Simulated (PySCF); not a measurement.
# MnH₆S₆ (-2): ligand-field states

What do calculations give for the ligand-field states of MnH₆S₆ (-2)?

Computed with PySCF 2.14.0 and routines of our own; the level stands in each step. Atoms count from 0.

## Step 1: The system as given

13 atoms, charge -2, states of the metal's open shell are computed; geometry from: model geometry, bond lengths from ionic radii.

## Step 2: Ligand-field states: state-averaged CASSCF in water

The job: settings as JSON, then the geometry in Å.

```
{"job": {"kind": "lf", "basis": {"metal": "x2c-TZVPall", "ligand": "x2c-SVPall"}, "nevpt": true, "solvent": "water"}, "charge": -2, "metal": "Mn", "open_shell": "d3"}
Mn     0.000000     0.000000     0.000000
S      0.000000     0.000000     2.270000
H      1.320000     0.000000     2.520000
S      0.000000     0.000000    -2.270000
H     -1.320000     0.000000    -2.520000
S      2.270000     0.000000     0.000000
H      2.520000     1.320000     0.000000
S     -2.270000     0.000000     0.000000
H     -2.520000    -1.320000     0.000000
S      0.000000     2.270000     0.000000
H      0.000000     2.520000     1.320000
S     -0.000000    -2.270000     0.000000
H     -0.000000    -2.520000    -1.320000
```

With the program's defaults for keys left out, this is: state-averaged CASSCF of the metal d shell, SC-NEVPT2 on the averaged canonical orbitals, state-interaction spin-orbit coupling.

Run with:

```
OMP_NUM_THREADS=1 python lf_run.py task.json out
```

The driver reads the jobs from task.json and runs them one after another.

Output:

```text
basis functions 186, electrons 129, active (3e, 5o)
stage 1: DIIS on the effective Fock matrix, level shift 0.30
cycle   1  E = -3543.9174097922  dE = -3.544e+03  max|g| = 3.334e+00
cycle   2  E = -3549.4154556529  dE = -5.498e+00  max|g| = 1.189e+00
cycle   3  E = -3551.5208467689  dE = -2.105e+00  max|g| = 4.303e-01
cycle   4  E = -3551.6003699052  dE = -7.952e-02  max|g| = 1.105e-01
cycle   5  E = -3550.9732917217  dE =  6.271e-01  max|g| = 1.125e+00
cycle   6  E = -3548.6400052063  dE =  2.333e+00  max|g| = 1.988e+00
cycle   7  E = -3547.3444594273  dE =  1.296e+00  max|g| = 1.706e+00
cycle   8  E = -3546.9272582480  dE =  4.172e-01  max|g| = 2.007e+00
cycle   9  E = -3546.9250204340  dE =  2.238e-03  max|g| = 2.000e+00
cycle  10  E = -3547.5178219286  dE = -5.928e-01  max|g| = 1.881e+00
cycle  11  E = -3548.1597106807  dE = -6.419e-01  max|g| = 1.564e+00
cycle  12  E = -3548.3757582586  dE = -2.160e-01  max|g| = 1.512e+00
cycle  13  E = -3548.5482090444  dE = -1.725e-01  max|g| = 1.669e+00
cycle  14  E = -3548.6945103731  dE = -1.463e-01  max|g| = 1.680e+00
cycle  15  E = -3549.4690411704  dE = -7.745e-01  max|g| = 1.674e+00
stage 2: quasi-Newton rotations from the point of smallest gradient
cycle  17  E = -3551.6188286357  dE = -1.846e-02  max|g| = 1.274e-01
cycle  18  E = -3551.6278126713  dE = -8.984e-03  max|g| = 5.268e-02
cycle  19  E = -3551.6327470969  dE = -4.934e-03  max|g| = 1.020e-02
cycle  20  E = -3551.6331200024  dE = -3.729e-04  max|g| = 5.458e-03
cycle  21  E = -3551.6332857826  dE = -1.658e-04  max|g| = 2.601e-03
cycle  22  E = -3551.6332998985  dE = -1.412e-05  max|g| = 8.355e-04
cycle  23  E = -3551.6333040568  dE = -4.158e-06  max|g| = 2.263e-04
cycle  24  E = -3551.6333044104  dE = -3.536e-07  max|g| = 1.215e-04
cycle  25  E = -3551.6333045008  dE = -9.040e-08  max|g| = 6.507e-05
cycle  26  E = -3551.6333045294  dE = -2.859e-08  max|g| = 3.887e-05
cycle  27  E = -3551.6333045413  dE = -1.191e-08  max|g| = 1.239e-05
cycle  28  E = -3551.6333045432  dE = -1.868e-09  max|g| = 4.660e-06
converged average energy = -3551.6333045432

 mult deg   label        CASSCF/cm-1   NEVPT2/cm-1
   4   1   4Ag                 0.0           0.0
   2   2   2Eg             19132.8       17337.2
   2   2   2Eg             20012.1       17884.5
   2   1   2Ag             20139.6       18022.1
   2   1   2Ag             28759.9       29541.8
   2   2   2Eg             28992.9       30114.2
   4   2   4Eg             21242.3       40635.2
   4   1   4Ag             21334.3       40676.1
   4   1   4Ag             29234.4       46726.3
   4   2   4Eg             29444.3       46840.2
   2   2   2Eg             35289.2       51051.5
   2   1   2Ag             35377.2       51332.9
   2   1   2Ag             36079.5       53950.7
   2   1   2Ag             38011.8       55290.1
   2   2   2Eg             38072.8       55374.1
   2   2   2Eg             41310.3       57645.4
   2   1   2Ag             41684.2       57654.6
   2   2   2Eg             41860.6       57818.3
   2   2   2Eg             50512.4       61693.9
   2   1   2Ag             50444.0       61727.9
   2   1   2Ag             51742.4       64854.0
   4   2   4Eg             52925.5       75231.0
   4   1   4Ag             53475.6       75535.9
   2   2   2Eg             66688.2       76249.2
   2   1   2Ag             62746.9       81546.8
   2   2   2Eg             63077.5       82059.1
   2   2   2Eg             62689.2       82711.6
   2   1   2Ag             63028.4       83302.3
   2   2   2Eg             69390.4       85097.2
   2   1   2Ag             69457.9       85157.0
   2   2   2Eg             83168.2       90667.6
   2   1   2Ag             83498.8       90862.4
   2   2   2Eg            100507.7       97972.1

spin-orbit levels / cm-1
      0.00  x2  4Ag 1.00
      0.29  x2  4Ag 1.00
  17325.79  x2  2Eg 0.99
  17335.69  x2  2Eg 0.99
  17853.81  x2  2Eg 0.99
  17902.87  x2  2Eg 0.88 2Ag 0.11
  18038.57  x2  2Ag 0.88 2Eg 0.12
  29545.97  x2  2Ag 0.99
  30078.95  x2  2Eg 1.00
  30171.18  x2  2Eg 0.99
  40516.26  x2  4Eg 0.76 4Ag 0.24
  40582.70  x2  4Eg 0.94 4Ag 0.06
  40603.69  x2  4Eg 0.55 4Ag 0.45
  40717.66  x2  4Eg 0.98
  40730.01  x2  4Ag 0.55 4Eg 0.45
  40743.33  x2  4Ag 0.68 4Eg 0.32
  46731.93  x2  4Ag 0.97 4Eg 0.03
  46741.06  x2  4Ag 0.99
  46830.61  x2  4Eg 0.98
  46847.38  x2  4Eg 0.99
  46860.72  x2  4Eg 0.99
  46871.78  x2  4Eg 1.00
  51049.20  x2  2Eg 1.00
  51065.23  x2  2Eg 1.00
  51338.85  x2  2Ag 1.00
  53955.15  x2  2Ag 0.99
  55131.41  x2  2Eg 0.55 2Ag 0.44
  55441.27  x2  2Ag 0.55 2Eg 0.45
  55501.36  x2  2Eg 1.00
  57563.92  x2  2Eg 0.58 2Ag 0.40
```

Run time: 43 s. Hardware: 1 thread of Arm Neoverse N1, shared host; peak memory 0.51 GiB.

Warnings kept with the result: strongly covalent, metal-shell active space is small for this complex.

In short:

```csv
quantity,value
spin-orbit constant ζ,280 cm⁻¹
```

Powder susceptibility:

```csv
T (K),χT (cm³ K/mol),μ(eff)
2,1.856,3.85
5,1.859,3.85
10,1.859,3.86
20,1.859,3.86
30,1.860,3.86
50,1.860,3.86
75,1.861,3.86
100,1.861,3.86
150,1.862,3.86
200,1.863,3.86
250,1.864,3.86
300,1.865,3.86
```

## Step 3: Ligand-field states: state-averaged CASSCF (axial bond length × 0.9) in water

The job: settings as JSON, then the geometry in Å.

```
{"job": {"kind": "lf", "basis": {"metal": "x2c-TZVPall", "ligand": "x2c-SVPall"}, "nevpt": true, "solvent": "water", "reuse": true}, "charge": -2, "metal": "Mn", "open_shell": "d3"}
Mn     0.000000     0.000000     0.000000
S      0.000000     0.000000     2.043000
H      1.320000     0.000000     2.293000
S      0.000000     0.000000    -2.043000
H     -1.320000     0.000000    -2.293000
S      2.270000     0.000000     0.000000
H      2.520000     1.320000     0.000000
S     -2.270000     0.000000     0.000000
H     -2.520000    -1.320000     0.000000
S      0.000000     2.270000     0.000000
H      0.000000     2.520000     1.320000
S     -0.000000    -2.270000     0.000000
H     -0.000000    -2.520000    -1.320000
```

Method: state-averaged CASSCF of the metal d shell, SC-NEVPT2 on the averaged canonical orbitals, state-interaction spin-orbit coupling.

Output:

```text
basis functions 186, electrons 129, active (3e, 5o)
start from the orbitals of the previous structure
stage 1: DIIS on the effective Fock matrix, level shift 0.30
cycle   1  E = -3546.0216286789  dE = -3.546e+03  max|g| = 5.809e+00
cycle   2  E = -3549.0844798707  dE = -3.063e+00  max|g| = 1.368e+00
cycle   3  E = -3549.4494640268  dE = -3.650e-01  max|g| = 1.811e+00
cycle   4  E = -3551.1326930864  dE = -1.683e+00  max|g| = 6.619e-01
cycle   5  E = -3551.3647962075  dE = -2.321e-01  max|g| = 4.068e-01
cycle   6  E = -3551.4370849191  dE = -7.229e-02  max|g| = 3.287e-01
cycle   7  E = -3551.3567102760  dE =  8.037e-02  max|g| = 4.427e-01
cycle   8  E = -3551.2353132084  dE =  1.214e-01  max|g| = 4.377e-01
cycle   9  E = -3551.1733952218  dE =  6.192e-02  max|g| = 2.280e-01
cycle  10  E = -3550.9260373959  dE =  2.474e-01  max|g| = 5.483e-01
cycle  11  E = -3550.5417107402  dE =  3.843e-01  max|g| = 7.572e-01
cycle  12  E = -3550.2153795540  dE =  3.263e-01  max|g| = 8.517e-01
cycle  13  E = -3550.0211609061  dE =  1.942e-01  max|g| = 1.322e+00
cycle  14  E = -3549.5642772644  dE =  4.569e-01  max|g| = 1.304e+00
cycle  15  E = -3549.3905651265  dE =  1.737e-01  max|g| = 1.215e+00
stage 2: quasi-Newton rotations from the point of smallest gradient
cycle  17  E = -3551.2976729923  dE = -1.243e-01  max|g| = 3.510e-01
cycle  18  E = -3551.4869637504  dE = -1.893e-01  max|g| = 1.200e-01
cycle  20  E = -3551.5270431901  dE = -4.008e-02  max|g| = 9.516e-02
cycle  21  E = -3551.5351267925  dE = -8.084e-03  max|g| = 9.755e-02
cycle  22  E = -3551.5468513283  dE = -1.172e-02  max|g| = 3.304e-02
cycle  23  E = -3551.5478402469  dE = -9.889e-04  max|g| = 2.146e-02
cycle  24  E = -3551.5485399210  dE = -6.997e-04  max|g| = 1.983e-03
cycle  25  E = -3551.5485746773  dE = -3.476e-05  max|g| = 1.159e-03
cycle  26  E = -3551.5485849370  dE = -1.026e-05  max|g| = 4.842e-04
cycle  27  E = -3551.5485860687  dE = -1.132e-06  max|g| = 1.745e-04
cycle  28  E = -3551.5485864198  dE = -3.512e-07  max|g| = 6.510e-05
cycle  29  E = -3551.5485864432  dE = -2.336e-08  max|g| = 2.410e-05
cycle  30  E = -3551.5485864478  dE = -4.643e-09  max|g| = 7.537e-06
converged average energy = -3551.5485864478

 mult deg   label        CASSCF/cm-1   NEVPT2/cm-1
   4   1   4Ag                 0.0           0.0
   2   1   2Ag             18697.7       12468.7
   2   1   2Ag             19291.2       15338.5
   2   1   2Ag             19349.0       16131.9
   2   1   2Ag             17812.6       16160.6
   2   1   2Ag             18485.6       16525.8
   2   1   2Ag             28629.9       28191.2
   2   1   2Ag             28319.0       29309.5
   2   1   2Ag             28607.9       29572.9
   4   1   4Ag             22050.9       34505.7
   4   1   4Ag             20910.9       38349.5
   4   1   4Ag             30278.9       42220.8
   4   1   4Ag             26107.8       43632.5
   2   1   2Ag             34179.2       45439.6
   2   1   2Ag             35695.6       46853.5
   2   1   2Ag             35305.2       48805.2
   2   1   2Ag             42110.7       51158.8
   4   1   4Ag             35657.6       52079.3
   2   1   2Ag             41237.2       52187.6
   2   1   2Ag             38098.9       53109.5
   4   1   4Ag             39125.9       53919.4
   2   1   2Ag             37761.2       54105.4
   2   1   2Ag             50448.3       57422.9
   2   1   2Ag             45817.3       58010.4
   2   1   2Ag             43565.8       58734.2
   2   1   2Ag             44706.4       58840.1
   2   1   2Ag             46385.1       61615.7
   2   1   2Ag             49622.7       62942.6
   2   1   2Ag             56164.6       64878.7
   2   1   2Ag             54197.5       66871.5
   2   1   2Ag             58038.5       67660.2
   2   1   2Ag             64805.8       72774.0
   4   1   4Ag             56122.7       74382.4
   2   1   2Ag             59977.0       75590.5
   4   1   4Ag             57476.0       76369.1
   2   1   2Ag             64735.8       80333.0
   4   1   4Ag             62403.8       82623.6
   2   1   2Ag             66432.6       83069.0
   2   1   2Ag             74253.7       83153.4
   2   1   2Ag             72092.4       85124.2
   2   1   2Ag             70797.6       85427.0
   2   1   2Ag             66883.4       85437.7
   2   1   2Ag             72991.0       86867.6
   2   1   2Ag             72680.3       90422.3
   2   1   2Ag             77955.0       91835.4
   2   1   2Ag             83094.8       92136.8
   2   1   2Ag             92702.6       94948.7
   2   1   2Ag             99873.2      102240.7
   2   1   2Ag            101263.7      106007.7
   2   1   2Ag            111450.1      108582.0

spin-orbit levels / cm-1
      0.00  x2  4Ag 1.00
      0.51  x2  4Ag 1.00
  12466.16  x2  2Ag 1.00
  15336.74  x2  2Ag 1.00
  16127.90  x2  2Ag 0.95 2Ag 0.04
  16159.74  x2  2Ag 0.96 2Ag 0.04
  16529.83  x2  2Ag 0.99
  28195.77  x2  2Ag 0.99
  29299.17  x2  2Ag 0.93 2Ag 0.06
  29600.50  x2  2Ag 0.93 2Ag 0.07
  34506.54  x2  4Ag 1.00
  34514.51  x2  4Ag 1.00
  38351.32  x2  4Ag 1.00
  38360.45  x2  4Ag 1.00
  42215.58  x2  4Ag 0.99
  42227.36  x2  4Ag 1.00
  43641.61  x2  4Ag 1.00
  43646.11  x2  4Ag 0.99
  45442.51  x2  2Ag 1.00
  46867.01  x2  2Ag 0.99
  48812.37  x2  2Ag 1.00
  51148.99  x2  2Ag 0.98
  52069.43  x2  4Ag 0.80 2Ag 0.19
  52086.58  x2  4Ag 0.99
  52212.96  x2  2Ag 0.80 4Ag 0.19
  53118.45  x2  2Ag 0.99
  53924.97  x2  4Ag 0.99
  53934.20  x2  4Ag 0.99
  54122.07  x2  2Ag 0.99
  57428.49  x2  2Ag 1.00
```

Wall time 38 s (1 thread of Arm Neoverse N1, shared host); peak memory 0.52 GiB.

Warnings kept with the result: an active orbital is not mainly the metal shell.

An active orbital is only 61 % metal, under the run's own bar for a metal shell, so levels, ζ, ground spin and magnetism of this run may not be those of the metal's shell and are not read here.

## Step 4: Ligand-field states: state-averaged CASSCF (axial bond length × 0.95) in water

The job, as its differences from that of step 3:

```diff
@@ -2,6 +2,6 @@
 Mn     0.000000     0.000000     0.000000
-S      0.000000     0.000000     2.043000
-H      1.320000     0.000000     2.293000
-S      0.000000     0.000000    -2.043000
-H     -1.320000     0.000000    -2.293000
+S      0.000000     0.000000     2.156500
+H      1.320000     0.000000     2.406500
+S      0.000000     0.000000    -2.156500
+H     -1.320000     0.000000    -2.406500
 S      2.270000     0.000000     0.000000
```

Level: state-averaged CASSCF of the metal d shell, SC-NEVPT2 on the averaged canonical orbitals, state-interaction spin-orbit coupling.

Output:

```text
basis functions 186, electrons 129, active (3e, 5o)
start from the orbitals of the previous structure
stage 1: DIIS on the effective Fock matrix, level shift 0.30
cycle   1  E = -3549.0094271772  dE = -3.549e+03  max|g| = 5.007e+00
cycle   2  E = -3551.1154939801  dE = -2.106e+00  max|g| = 6.564e-01
cycle   3  E = -3550.9447481106  dE =  1.707e-01  max|g| = 9.517e-01
cycle   4  E = -3551.4374436662  dE = -4.927e-01  max|g| = 3.526e-01
cycle   5  E = -3551.4473027467  dE = -9.859e-03  max|g| = 4.097e-01
cycle   6  E = -3551.4631458518  dE = -1.584e-02  max|g| = 3.596e-01
cycle   7  E = -3551.5491039089  dE = -8.596e-02  max|g| = 1.036e-01
cycle   8  E = -3551.5172941222  dE =  3.181e-02  max|g| = 3.106e-01
cycle   9  E = -3551.4484796768  dE =  6.881e-02  max|g| = 3.228e-01
cycle  10  E = -3551.3590303423  dE =  8.945e-02  max|g| = 1.963e-01
cycle  11  E = -3551.2720856527  dE =  8.694e-02  max|g| = 2.970e-01
cycle  12  E = -3551.1283468512  dE =  1.437e-01  max|g| = 4.770e-01
cycle  13  E = -3550.9222225719  dE =  2.061e-01  max|g| = 7.586e-01
cycle  14  E = -3550.7624141086  dE =  1.598e-01  max|g| = 8.220e-01
cycle  15  E = -3550.5370569339  dE =  2.254e-01  max|g| = 1.005e+00
stage 2: quasi-Newton rotations from the point of smallest gradient
cycle  17  E = -3551.5795948925  dE = -3.049e-02  max|g| = 5.352e-02
cycle  19  E = -3551.5911495020  dE = -1.155e-02  max|g| = 5.219e-02
cycle  20  E = -3551.5943644359  dE = -3.215e-03  max|g| = 5.102e-02
cycle  21  E = -3551.6011860742  dE = -6.822e-03  max|g| = 2.985e-02
cycle  22  E = -3551.6019741308  dE = -7.881e-04  max|g| = 9.375e-03
cycle  23  E = -3551.6022176144  dE = -2.435e-04  max|g| = 2.900e-03
cycle  24  E = -3551.6022480041  dE = -3.039e-05  max|g| = 9.688e-04
cycle  25  E = -3551.6022519119  dE = -3.908e-06  max|g| = 4.440e-04
cycle  26  E = -3551.6022526368  dE = -7.248e-07  max|g| = 1.674e-04
cycle  27  E = -3551.6022527481  dE = -1.114e-07  max|g| = 6.039e-05
cycle  28  E = -3551.6022527725  dE = -2.433e-08  max|g| = 2.971e-05
cycle  29  E = -3551.6022527768  dE = -4.376e-09  max|g| = 1.451e-05
cycle  30  E = -3551.6022527778  dE = -9.063e-10  max|g| = 4.257e-06
converged average energy = -3551.6022527778

 mult deg   label        CASSCF/cm-1   NEVPT2/cm-1
   4   1   4Ag                 0.0           0.0
   2   1   2Ag             19588.7       16758.6
   2   1   2Ag             18641.6       16896.3
   2   1   2Ag             18903.1       17014.4
   2   1   2Ag             19739.1       17247.1
   2   1   2Ag             19842.0       17508.1
   2   1   2Ag             28974.0       28628.9
   2   1   2Ag             28888.3       28931.7
   2   1   2Ag             28637.3       28935.6
   4   1   4Ag             22629.2       39206.4
   4   1   4Ag             21072.9       39542.0
   4   1   4Ag             24248.1       42842.4
   4   1   4Ag             29299.8       44234.0
   4   1   4Ag             31549.0       48502.6
   2   1   2Ag             35438.6       49889.1
   2   1   2Ag             35778.7       50254.9
   4   1   4Ag             34061.8       50345.3
   2   1   2Ag             36810.2       52557.7
   2   1   2Ag             36969.3       53622.9
   2   1   2Ag             39323.9       53799.3
   2   1   2Ag             38615.4       54791.0
   2   1   2Ag             42450.1       56524.5
   2   1   2Ag             42325.5       56822.1
   2   1   2Ag             41511.9       57780.3
   2   1   2Ag             43389.4       58400.4
   2   1   2Ag             43734.8       59026.7
   2   1   2Ag             50231.4       59359.6
   2   1   2Ag             45112.5       60060.2
   2   1   2Ag             51722.9       63387.2
   2   1   2Ag             54123.7       64829.9
   2   1   2Ag             53725.8       65318.0
   2   1   2Ag             65879.0       73778.4
   4   1   4Ag             54790.0       75432.4
   4   1   4Ag             55424.8       76250.4
   4   1   4Ag             57447.2       78921.0
   2   1   2Ag             70083.4       79109.0
   2   1   2Ag             62132.5       79886.5
   2   1   2Ag             64124.5       82327.3
   2   1   2Ag             64903.1       83749.1
   2   1   2Ag             65024.3       84737.4
   2   1   2Ag             68263.8       85037.0
   2   1   2Ag             71091.0       85685.4
   2   1   2Ag             71372.8       86429.6
   2   1   2Ag             67629.8       86973.7
   2   1   2Ag             73446.9       88445.1
   2   1   2Ag             82013.1       90778.5
   2   1   2Ag             87557.2       92936.2
   2   1   2Ag             90596.6       96478.6
   2   1   2Ag            101132.4      102529.5
   2   1   2Ag            106069.5      103267.0

spin-orbit levels / cm-1
      0.00  x2  4Ag 1.00
      0.29  x2  4Ag 1.00
  16741.98  x2  2Ag 0.94
  16896.24  x2  2Ag 0.96
  17013.05  x2  2Ag 0.95
  17250.96  x2  2Ag 0.96
  17512.75  x2  2Ag 0.98
  28624.34  x2  2Ag 0.96
  28900.22  x2  2Ag 0.50 2Ag 0.49
  29000.98  x2  2Ag 0.49 2Ag 0.48
  39169.35  x2  4Ag 0.90 4Ag 0.10
  39204.74  x2  4Ag 0.98
  39547.22  x2  4Ag 0.98
  39583.59  x2  4Ag 0.90 4Ag 0.10
  42825.89  x2  4Ag 0.98
  42847.39  x2  4Ag 1.00
  44246.52  x2  4Ag 1.00
  44260.85  x2  4Ag 0.98
  48504.64  x2  4Ag 1.00
  48511.64  x2  4Ag 1.00
  49891.62  x2  2Ag 0.99
  50261.20  x2  2Ag 0.96
  50351.14  x2  4Ag 1.00
  50356.73  x2  4Ag 0.98
  52573.48  x2  2Ag 0.99
  53594.70  x2  2Ag 0.84 2Ag 0.15
  53838.13  x2  2Ag 0.84 2Ag 0.16
  54806.27  x2  2Ag 0.99
  56518.79  x2  2Ag 0.96 2Ag 0.04
  56844.67  x2  2Ag 0.96 2Ag 0.04
```

Run time: 38 s. Hardware: 1 thread of Arm Neoverse N1, shared host; peak memory 0.52 GiB.

Warnings kept with the result: strongly covalent, metal-shell active space is small for this complex.

Key values:

```csv
quantity,value
spin-orbit constant ζ,277 cm⁻¹
```

Powder susceptibility:

```csv
T (K),χT (cm³ K/mol),μ(eff)
2,1.857,3.85
20,1.860,3.86
100,1.861,3.86
300,1.865,3.86
```

(Part 1 of 2 ends here.)
